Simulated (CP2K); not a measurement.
# GFN0-xTB run of CH8BNSi2 (SMILES C[SiH]1[SiH2]B1N)

What is the energy difference between two shapes of CH8BNSi2 at GFN0-xTB? 

Program for the calculation: CP2K 2026.2.

2 further runs of the same task are left out: 1 that didn't finish, 1 set aside as unsound or not needed.

## 1. The molecule

CH8BNSi2: 13 atoms, total charge 0, spin state singlet. SMILES: `C[SiH]1[SiH2]B1N`. The shape comes from a force field and isn't a relaxed structure.

Bond lengths: C1–Si2 1.799 Å, Si2–Si3 2.035 Å, Si2–B4 2.082 Å, Si3–B4 2.065 Å, B4–N5 1.460 Å, C1–H6 1.115 Å, C1–H7 1.136 Å, C1–H8 1.157 Å, Si2–H9 1.428 Å, Si3–H10 1.500 Å, Si3–H11 1.485 Å, N5–H12 1.021 Å, N5–H13 1.097 Å. Some angles: C1–Si2–Si3 114.2°, C1–Si2–B4 112.4°, Si3–Si2–B4 60.2°, Si2–Si3–B4 61.0°, Si2–B4–Si3 58.8°, Si2–B4–N5 148.0°, Si3–B4–N5 153.0°, C1–Si2–H9 121.4°, Si3–Si2–H9 120.3°, B4–Si2–H9 111.9°.

## 2. Energy and forces at GFN0-xTB

molecule.xyz reads:

```xyz
13

C     -1.902400     0.153600    -0.560500
Si    -0.414900    -0.850700    -0.430500
Si     0.315500    -1.020400     1.461100
B      1.248300     0.264500     0.140700
N      2.227200     1.292300    -0.202400
H     -2.845400    -0.440900    -0.540100
H     -1.965100     0.924700     0.271400
H     -1.893800     0.767500    -1.540900
H     -0.088000    -1.828700    -1.418800
H      1.254500    -2.147800     1.770900
H     -0.347300    -0.285600     2.568500
H      2.769500     0.954300    -0.998700
H      1.662100     2.182300    -0.505700
```

gas.inp reads:

```
&FORCE_EVAL
  METHOD QUICKSTEP
  &DFT
    CHARGE 0
    MULTIPLICITY 1
    &QS
      METHOD XTB
      EPS_DEFAULT 1.0E-10
      &XTB
        GFN_TYPE 0
        CHECK_ATOMIC_CHARGES F
      &END
    &END
    &POISSON
      PERIODIC NONE
      POISSON_SOLVER ANALYTIC
    &END
    &SCF
      SCF_GUESS ATOMIC
      EPS_SCF 1.0E-06
      MAX_SCF 150
      ADDED_MOS 4
      &DIAGONALIZATION
        ALGORITHM STANDARD
      &END
      &MIXING
        METHOD DIRECT_P_MIXING
        ALPHA 0.4
      &END
      &SMEAR ON
        METHOD FERMI_DIRAC
        ELECTRONIC_TEMPERATURE [K] 300
      &END
    &END
    &PRINT
      &MOMENTS
        PERIODIC F
        REFERENCE COM
        MAX_MOMENT 1
      &END
      &MO ON
        ENERGIES T
        OCCUPATION_NUMBERS T
        NDIGITS 6
        &EACH
          QS_SCF 0
        &END
        ADD_LAST NUMERIC
      &END
      &HIRSHFELD OFF
      &END
    &END
  &END
  &SUBSYS
    &CELL
      ABC [angstrom] 17.6 16.3 16.1
      PERIODIC NONE
    &END
    &TOPOLOGY
      COORD_FILE_NAME molecule.xyz
      COORD_FILE_FORMAT XYZ
      &CENTER_COORDINATES
      &END
    &END
  &END
  &PRINT
    &FORCES ON
    &END
  &END
&END
&GLOBAL
  PROJECT_NAME gas
  RUN_TYPE ENERGY_FORCE
  PRINT_LEVEL MEDIUM
&END
```

Run with:

```bash
OMP_NUM_THREADS=1 cp2k.psmp gas.inp > gas.out
```

What it wrote:

```text
CP2K| version string:                                       CP2K version 2026.2
[...]
 GLOBAL| Method name                                                        CP2K
[...]
 GLOBAL| Run type                                                   ENERGY_FORCE
[...]
                             - Atoms:                                         13
[...]
                             - Spherical basis functions:                     46
[...]
 Number of electrons:                                                         28
[...]
  Fermi energy:                                                -0.31106386021042
[...]
 TB_DIPOLE| Moment [Debye]          0.90859400       1.71021786      -1.10507250
 TB_DIPOLE| Derivative [a.u.]       0.00000000       0.00000000       0.00000000
[...]
 ENERGY| Total FORCE_EVAL ( QS ) energy [hartree]            -14.229828475541444
 FORCES| Atomic forces [hartree/bohr]
 FORCES|   Atom     x               y               z               |f|
 FORCES|      1 -3.18913119E-02  3.71683466E-02 -1.64067173E-02   5.16499965E-02
 FORCES|      2 -1.90802548E-02  9.28963800E-03 -1.22470915E-01   1.24295932E-01
 FORCES|      3  6.66028415E-02 -2.66245466E-03  1.26112152E-01   1.42643969E-01
 FORCES|      4 -1.01868710E-02 -8.15278972E-03  1.05291210E-02   1.67661179E-02
 FORCES|      5 -3.19048963E-02  2.36627481E-02 -1.87187543E-02   4.39117276E-02
 FORCES|      6  1.09786935E-02  7.12100769E-03 -3.22832569E-04   1.30898694E-02
 FORCES|      7  2.83763835E-03 -1.79443420E-02 -1.51545070E-02   2.36582054E-02
 FORCES|      8 -1.71575543E-03 -1.75484253E-02  2.44466331E-02   3.01418134E-02
 FORCES|      9 -7.59528584E-03 -2.26134280E-03 -2.08561237E-03   8.19462123E-03
 FORCES|     10 -1.29785651E-02  1.01260989E-02  4.03879250E-03   1.69497161E-02
 FORCES|     11  5.65679573E-03 -1.28468642E-02 -4.71789614E-03   1.48087745E-02
 FORCES|     12 -1.36425442E-04  9.51464817E-03  3.99215172E-03   1.03191287E-02
 FORCES|     13  2.94133968E-02 -3.54662688E-02  1.07583851E-02   4.73153990E-02
[...]
```

Wall time 0.82 s (1 thread of Intel Xeon 6975P-C (Granite Rapids), shared host); peak memory 0.19 GiB.

## 3. The distorted shape

molecule.xyz reads:

```xyz
13

C     -1.922942     0.070405    -0.510159
Si    -0.423357    -0.869297    -0.497342
Si     0.286755    -1.023469     1.644499
B      1.233611     0.256876     0.090770
N      2.188154     1.268963    -0.223550
H     -2.800904    -0.464046    -0.662216
H     -1.977044     0.934049     0.253476
H     -1.918474     0.928022    -1.481834
H      0.019954    -1.774095    -1.330211
H      1.225547    -2.211266     1.882088
H     -0.513282    -0.366733     2.525662
H      2.761218     1.043723    -1.086174
H      1.767928     2.121072    -0.549134
```

gas.inp reads:

```
&GLOBAL
 PROJECT_NAME gas
 RUN_TYPE ENERGY_FORCE
 PRINT_LEVEL MEDIUM
&END GLOBAL

&FORCE_EVAL
 METHOD Quickstep
 &DFT
  &QS
   METHOD XTB
   EPS_DEFAULT 1.0E-10
   &XTB
    GFN_TYPE 0
    CHECK_ATOMIC_CHARGES F
   &END XTB
  &END QS
  &POISSON
   PERIODIC NONE
   POISSON_SOLVER ANALYTIC
  &END POISSON
  &SCF
   SCF_GUESS ATOMIC
   EPS_SCF 1.0E-06
   MAX_SCF 150
   ADDED_MOS 4
   &DIAGONALIZATION
    ALGORITHM STANDARD
   &END DIAGONALIZATION
   &MIXING
    METHOD DIRECT_P_MIXING
    ALPHA 0.4
   &END MIXING
   &SMEAR ON
    METHOD FERMI_DIRAC
    ELECTRONIC_TEMPERATURE [K] 300
   &END SMEAR
  &END SCF
  &PRINT
   &MOMENTS
    PERIODIC F
    REFERENCE COM
    MAX_MOMENT 1
   &END MOMENTS
   &MO ON
    ENERGIES T
    OCCUPATION_NUMBERS T
    NDIGITS 6
    &EACH
     QS_SCF 0
    &END EACH
    ADD_LAST NUMERIC
   &END MO
   &HIRSHFELD OFF
   &END HIRSHFELD
  &END PRINT
 &END DFT
 &SUBSYS
  &CELL
   ABC 17.6 16.3 16
   PERIODIC NONE
  &END CELL
  &TOPOLOGY
   COORD_FILE_NAME molecule.xyz
   COORD_FILE_FORMAT XYZ
   &CENTER_COORDINATES
   &END CENTER_COORDINATES
  &END TOPOLOGY
 &END SUBSYS
 &PRINT
  &FORCES ON
  &END FORCES
 &END PRINT
&END FORCE_EVAL
```

Run with:

```bash
OMP_NUM_THREADS=1 cp2k.psmp -i gas.inp -o gas.out
```

What it wrote:

```text
CP2K| version string:                                       CP2K version 2026.2
[...]
 GLOBAL| Method name                                                        CP2K
[...]
 GLOBAL| Run type                                                   ENERGY_FORCE
[...]
                             - Atoms:                                         13
[...]
                             - Spherical basis functions:                     46
[...]
 Number of electrons:                                                         28
[...]
  Fermi energy:                                                -0.30700683819287
[...]
 TB_DIPOLE| Moment [Debye]          0.89697670       2.13859127      -1.43948158
 TB_DIPOLE| Derivative [a.u.]       0.00000000       0.00000000       0.00000000
[...]
 ENERGY| Total FORCE_EVAL ( QS ) energy [hartree]            -14.219751377319126
 FORCES| Atomic forces [hartree/bohr]
 FORCES|   Atom     x               y               z               |f|
 FORCES|      1  1.77897658E-03  1.07207011E-01 -3.43353975E-02   1.12585201E-01
 FORCES|      2  2.03633856E-02  3.74274577E-02  4.09220306E-02   5.90770230E-02
 FORCES|      3  4.27885737E-02 -2.14538225E-02 -2.30967964E-02   5.31468771E-02
 FORCES|      4 -1.98547056E-02 -1.22584607E-02  6.78256067E-03   2.42998420E-02
 FORCES|      5  2.06430295E-02 -3.74976258E-03 -3.78143036E-02   4.32448488E-02
 FORCES|      6 -3.16885699E-02 -1.60218093E-02  3.26499789E-03   3.56584359E-02
 FORCES|      7 -1.23814507E-03 -3.60404517E-02 -6.47174682E-03   3.66378311E-02
 FORCES|      8  3.10533482E-03 -4.29386801E-02  2.85211715E-02   5.16413650E-02
 FORCES|      9  1.11605730E-02 -4.56454764E-02 -4.50724143E-02   6.51121374E-02
 FORCES|     10 -1.71027351E-02  1.59400565E-02  5.09520233E-03   2.39280178E-02
 FORCES|     11 -1.50396487E-02  7.87915540E-03  2.71688981E-02   3.20378081E-02
 FORCES|     12 -8.99635597E-03 -9.39662211E-04  2.71937780E-02   2.86586627E-02
 FORCES|     13 -5.91971285E-03  1.05944451E-02  7.84201960E-03   1.44493093E-02
[...]
```

It took 0.82 s on 1 thread of Intel Xeon 6975P-C (Granite Rapids), shared host; peak memory 0.19 GiB.

## 4. Outcome

Level: GFN0-xTB.

| quantity | value |
| --- | --- |
| first shape: total energy | -14.22983 Eh |
| first shape: dipole moment (from atomic charges alone) | 2.23 D |
| first shape: HOMO energy | -8.96 eV |
| first shape: LUMO energy | -7.97 eV |
| first shape: HOMO–LUMO gap | 0.98 eV |
| first shape: dispersion energy | -10.71 kJ/mol |
| first shape: largest force on an atom | 7.335 eV/Å |
| distorted shape: total energy | -14.21975 Eh |
| distorted shape: dipole moment (from atomic charges alone) | 2.73 D |
| distorted shape: HOMO energy | -8.94 eV |
| distorted shape: LUMO energy | -7.77 eV |
| distorted shape: HOMO–LUMO gap | 1.17 eV |
| distorted shape: dispersion energy | -10.98 kJ/mol |
| distorted shape: largest force on an atom | 5.789 eV/Å |
| energy change with the atoms displaced | 0.274 eV |

With the atoms displaced the energy rises by 0.27 eV (6.3 kcal/mol). The first shape isn't relaxed at this level, so the change isn't measured from a minimum. The dipole (first shape) comes from point charges on the atoms alone, without atomic dipoles, so it is partial. The dipole (distorted shape) comes from point charges on the atoms alone, without atomic dipoles, so it is partial.
